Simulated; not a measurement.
# InP: single point and relaxing the atoms, part 2 of 2

Aim: for InP, 3 runs in a chain (single point and relaxing the atoms).

unnamed code; DFT HSE06, scalar-relativistic, plane waves, PAW, and further levels as typed in the inputs. Earlier steps stand in the parts before.

**4. Single point: HSE06, mesh 6×6×4**

It takes the final geometry of step 3.

File input.yaml:

```yaml
crystal:
  lattice:
    - [4.1571256, 0.0, 0.0]
    - [-2.0785628, 3.6001763763, 0.0]
    - [0.0, 0.0, 6.87204]
  atoms:
    - { symbol: In, position: [0.3333333333, 0.6666666667, 0.0007961959] }
    - { symbol: In, position: [0.6666666667, 0.3333333333, 0.5007961959] }
    - { symbol: P, position: [0.3333333333, 0.6666666667, 0.3742038041] }
    - { symbol: P, position: [0.6666666667, 0.3333333333, 0.8742038041] }
scf:
  occupations: { method: gaussian, width: 0.01 }
output:
  eigenvalues: true
hamiltonian:
  xc: hse06
kpoints:
  mp_grid: { grid: [6, 6, 4] }
```

The run is started by

```sh
> dft run input.yaml --threads 8 --pin off --max-ram 16384MiB --backend cpu --events-out ev --progress --plain --runs-dir out
```

The log of the run:

```text
Warning: RAYON_NUM_THREADS=8 ignored (pool sized by the plan → 8); use --threads N
Engine: dft, aarch64-unknown-linux-gnu
Pseudopotentials: kind: paw
Pseudopotential: In, paw, valence charge 13, recommended cutoff 420 eV (normal), In.paw
Pseudopotential: P, paw, valence charge 5, recommended cutoff 420 eV (normal), P.paw
Functional definition: HSE06
  parameter a = 0.25
  parameter omega = 0.11/bohr
  exchange = pbe_x - a*pbe_x_sr(omega) + a*exact_x_sr(omega)
  correlation = pbe_c
Crystal: 4 atoms, lattice volume = 102.850 Å³
Basis set: ecut = 420 eV, 1973 PW (Γ)
Bands: 22, of which v1, the nominal top of the filled ones, is band 18 counted from 1 (17 counted from 0)
Symmetry: 12 space group operations
Space group: P63mc (ITA 186), of the structure as read, at distance tolerance 4.7e-5 Å
k-points: 21 of 144 (time reversal used)
Non-local potential: In, projectors of the file, l = 0: 2, l = 1: 2, l = 2: 2, l = 3: 2
Non-local potential: P, projectors of the file, l = 0: 2, l = 1: 2, l = 2: 2
PAW form: soft (Blöchl's): semilocal exchange-correlation on the pseudo side does not see the compensation charge
PAW frozen core: In, regenerated for the run's functional, and the local potential with it (the file was generated under x = pbe(κ = 0.804, μ = 0.2195149727645171), c = pbe(β = 0.06672455060314922))
PAW frozen core: P, regenerated for the run's functional, and the local potential with it (the file was generated under x = pbe(κ = 0.804, μ = 0.2195149727645171), c = pbe(β = 0.06672455060314922))
PAW one-centre angular grid: In, 590 points (default); XC on 64 Gauss nodes
PAW one-centre angular grid: P, 110 points (default); XC on 64 Gauss nodes
Initial density: superposition of atomic densities (neutral atoms: chi_scale 0, normalization atom), corrected by the library's trained network
Initial wavefunctions: pseudopotential atomic-orbital guess
Functional: x = pbe(κ = 0.804, μ = 0.2195149727645171), c = pbe(β = 0.06672455060314922), warm-up for x = pbe(κ = 0.804, μ = 0.2195149727645171) + 0.25 (exact − pbe) at short range (hse, ω = 0.20786987370883472 Å⁻¹), c = pbe(β = 0.06672455060314922); HSE06 as pw.x's `hse` composes it (authors' and Libxc's form: `xc: wpbeh`)
SCF iter   1: F=—  HF=-12707.964376 eV  |F-HF|=—  |Δ(HF+E_count)|=         —  Δρ=2.14e-3  dr2=9.46e-3  ethr=1.77e-3  ⟨swp⟩=9.9  Hψ=2312  notcnv=0
preconditioner: auto → none  [insulator: Δε(μ)=0.620 eV  Ē_g=13.266 eV  σ=0.010 eV  W_gap=1.00  n_scr=22 (ndim 8)  ℏωp=22.0 eV  f_vac=0.032  D(μ)=0.00/eV (n_scr^D=0)]
iter 2 solved again at ethr=1.06e-6 eV; its pass at ethr=2.63e-5 eV (dr2=3.81e-4 eV) is discarded
SCF iter   2: F=—  HF=-12707.963378 eV  |F-HF|=—  |Δ(HF+E_count)|=   9.98e-4  Δρ=5.11e-4  dr2=3.84e-4  ethr=1.06e-6  ⟨swp⟩=4.0  Hψ=2641  notcnv=0  defer=7
SCF iter   3: F=-12707.963379 eV  HF=-12707.963331 eV  |F-HF|=4.82e-5  |Δ(HF+E_count)|=   4.71e-5  Δρ=1.78e-4  dr2=3.06e-5  ethr=1.06e-6  ⟨swp⟩=3.9  Hψ=1208  notcnv=0  defer=4
SCF 1 stopped early in 3 iterations: F = -12707.963379 eV  dr2 = 3.06e-5
Initial density: handed on by an earlier stage of this run
Initial wavefunctions: those handed on with the density
Functional: x = pbe(κ = 0.804, μ = 0.2195149727645171) + 0.25 (exact − pbe) at short range (hse, ω = 0.20786987370883472 Å⁻¹), c = pbe(β = 0.06672455060314922); HSE06 as pw.x's `hse` composes it (authors' and Libxc's form: `xc: wpbeh`)
Exchange kernel: α = 0.2500, screened, ω = 0.2079 Å⁻¹, Wigner–Seitz truncation, v(0) = 1046.8420 eV·Å³, q-mesh 6×6×4, nearest image of the exchange supercell L = 24.94 Å, pair-density grid 20×20×30, without the augmentation charges, whose exchange is taken in its separable form by FFT convolution over the k-point mesh (sized by the pseudopotential files, 25×25×48 at the most), smooth part of the exact exchange by density-matrix convolution
Frozen-core exchange: fock
SCF iter   1: F=—  HF=-12716.996287 eV  |F-HF|=—  |Δ(HF+E_count)|=         —  Δρ=5.28e-3  dr2=1.72e-2  ethr=8.51e-7  ⟨swp⟩=10.0  Hψ=2753  notcnv=0
preconditioner: auto → none  [insulator: Δε(μ)=1.342 eV  Ē_g=15.204 eV  σ=0.010 eV  W_gap=1.00  n_scr=22 (ndim 8)  ℏωp=22.0 eV  f_vac=0.031  D(μ)=0.00/eV (n_scr^D=0)]
SCF iter   2: F=—  HF=-12716.992251 eV  |F-HF|=—  |Δ(HF+E_count)|=   4.04e-3  Δρ=1.67e-3  dr2=3.18e-3  ethr=8.51e-7  ⟨swp⟩=4.0  Hψ=1764  notcnv=0
SCF iter   3: F=—  HF=-12717.003545 eV  |F-HF|=—  |Δ(HF+E_count)|=   1.13e-2  Δρ=1.20e-3  dr2=8.88e-4  ethr=8.51e-7  ⟨swp⟩=5.1  Hψ=1947  notcnv=0  defer=2
SCF iter   4: F=—  HF=-12717.003351 eV  |F-HF|=—  |Δ(HF+E_count)|=   1.93e-4  Δρ=1.76e-4  dr2=4.44e-5  ethr=8.51e-7  ⟨swp⟩=3.0  Hψ=1151  notcnv=0
SCF iter   5: F=-12717.003535 eV  HF=-12717.003538 eV  |F-HF|=3.00e-6  |Δ(HF+E_count)|=   1.87e-4  Δρ=1.18e-4  dr2=9.13e-6  ethr=6.34e-8  ⟨swp⟩=5.0  Hψ=1354  notcnv=0  defer=2
SCF 2 stopped early in 5 iterations: F = -12717.003535 eV  dr2 = 9.13e-6
hybrid outer 1: dexx = +1.310e-2 eV, tail = 3.46e-5 eV
Exchange kernel: α = 0.2500, screened, ω = 0.2079 Å⁻¹, Wigner–Seitz truncation, v(0) = 1046.8420 eV·Å³, q-mesh 6×6×4, nearest image of the exchange supercell L = 24.94 Å, pair-density grid 20×20×30, without the augmentation charges, whose exchange is taken in its separable form by FFT convolution over the k-point mesh (sized by the pseudopotential files, 25×25×48 at the most), smooth part of the exact exchange by density-matrix convolution
Frozen-core exchange: fock
SCF iter   1: F=—  HF=-12717.003277 eV  |F-HF|=—  |Δ(HF+E_count)|=         —  Δρ=3.88e-5  dr2=1.05e-6  ethr=4.81e-7  ⟨swp⟩=4.6  Hψ=1053  notcnv=0
preconditioner: auto → none  [insulator: Δε(μ)=1.407 eV  Ē_g=15.177 eV  σ=0.010 eV  W_gap=1.00  n_scr=22 (ndim 8)  ℏωp=22.0 eV  f_vac=0.031  D(μ)=0.00/eV (n_scr^D=0)]
SCF iter   2: F=—  HF=-12717.003278 eV  |F-HF|=—  |Δ(HF+E_count)|=   9.88e-7  Δρ=1.87e-5  dr2=2.77e-7  ethr=2.70e-9  ⟨swp⟩=4.5  Hψ=1595  notcnv=0  defer=1
SCF iter   3: F=-12717.003278 eV  HF=-12717.003278 eV  |F-HF|=9.19e-9  |Δ(HF+E_count)|=   5.61e-8  Δρ=8.33e-6  dr2=4.54e-8  ethr=6.68e-10  ⟨swp⟩=2.4  Hψ=879  notcnv=0  defer=11
SCF 3 converged in 3 iterations: F = -12717.003278 eV  dr2 = 4.54e-8
hybrid outer 2: dexx = +4.954e-7 eV, tail = 9.67e-8 eV, Δε = 9.55e-4 eV (about 8.29e-5 eV left of the loop's levels)
hybrid SCF converged: 2 outer / 8 inner (+3 warm-up), last move |dexx| = 4.95e-7 eV, tail = 9.67e-8 eV
Stability not checked: this state was not tested for a lower state beside it, because the functional holds exact exchange (a hybrid, or Hartree-Fock), whose exchange loop this test does not read (fock_operator; see scf.lower_state_search)
Free energy (F): -12717.003278 eV
Frozen-core exchange: fock
Harris-Foulkes:  -12717.003278 eV  (|F-HF|=9.19e-9)
Internal energy: -12717.003278 eV  (E = F + TS)
E sigma→0 (E₀):  -12717.003278 eV
Fermi energy:    7.080554 eV
--- Per-component energies (eV) ---
  E_band       = -168.895329
  E_kinetic    = 626.217418
  E_local      = -2828.768575  (includes V_loc(G=0)·N_el)
  E_nonlocal   = 802.350639
  E_hartree    = 1118.463046
  E_xc         = -441.116911
  E_vxc        = -256.210546  (∫ρ·V_xc dr)
  E_exx        = -80.855271  (= α·E_x^exact, valence–valence)
  E_paw        = -9492.428215  (= ΣΔE_a)
  E_vpaw       = -587.698718  (= ΣTr[D̂ρ^β])
  E_aug_tail   = 0.000059  (compensation charges beyond the density's cutoff)
  E_ewald      = -2421.736622
  E_core_change = 0.871153  (= ΣΔE_core)
  E_smearing   = -0.000000  (= −TS)
  E_closure    = -0.000000  (closes the sum)
  Σ components = -12717.003278   (vs F -12717.003278, Δ=1.82e-12)
--- Band table (eV; the first three rows and the last of 21) ---
  k-point 0: bands = ["-9.6825", "-9.5800", "-9.5746", "-9.5746", "-9.5525", "-9.5525", "-9.4412", "-9.4412", "-9.4118", "-9.4118", "-6.2814", "-4.5028", "0.1611", "5.2904", "5.2904", "6.2251", "6.3772", "6.3772", "7.7839", "8.3640", "11.1530", "11.1530"]
  k-point 1: bands = ["-9.6677", "-9.5952", "-9.5720", "-9.5720", "-9.5563", "-9.5563", "-9.4363", "-9.4363", "-9.4156", "-9.4156", "-6.0976", "-4.8910", "0.9043", "4.6832", "5.4261", "5.4261", "6.1883", "6.1883", "8.5296", "8.8738", "11.2562", "11.3169"]
  k-point 2: bands = ["-9.6317", "-9.6317", "-9.5647", "-9.5647", "-9.5647", "-9.5647", "-9.4254", "-9.4254", "-9.4254", "-9.4254", "-5.5812", "-5.5812", "2.6185", "2.6185", "5.7815", "5.7815", "5.7815", "5.7815", "8.9499", "8.9499", "11.7767", "11.7767"]
  k-point 20: bands = ["-9.7096", "-9.7096", "-9.5214", "-9.5214", "-9.5143", "-9.5143", "-9.4314", "-9.4314", "-9.4284", "-9.4284", "-3.9151", "-3.9151", "0.2838", "0.2838", "2.9049", "2.9049", "4.7773", "4.7773", "9.6122", "9.6122", "11.7526", "11.7526"]
```

It took 20 s on 8 threads of Arm Neoverse N1, shared host; peak memory 2.8 GiB.

**5. Results**

What follows sums up all 2 parts.

```
step   level  k mesh  volume (Å³/atom)  pressure (GPa)  energy above the lowest (meV/atom)  gap on the mesh (eV)   time
   2   HSE06   6×6×4             25.53             n/a                                 0.0                  1.47   21 s
   3  PBEsol   8×8×5             25.71            -0.9                                 n/a                  0.54  5.6 s
   4   HSE06   6×6×4             25.71             n/a                                 0.1                  1.41   20 s
```

Energies compare only among runs of one formula, size, charge, level and basis; each such set counts from its lowest member.

The rows set the runs side by side; convergence of the settings was not tested in this session.
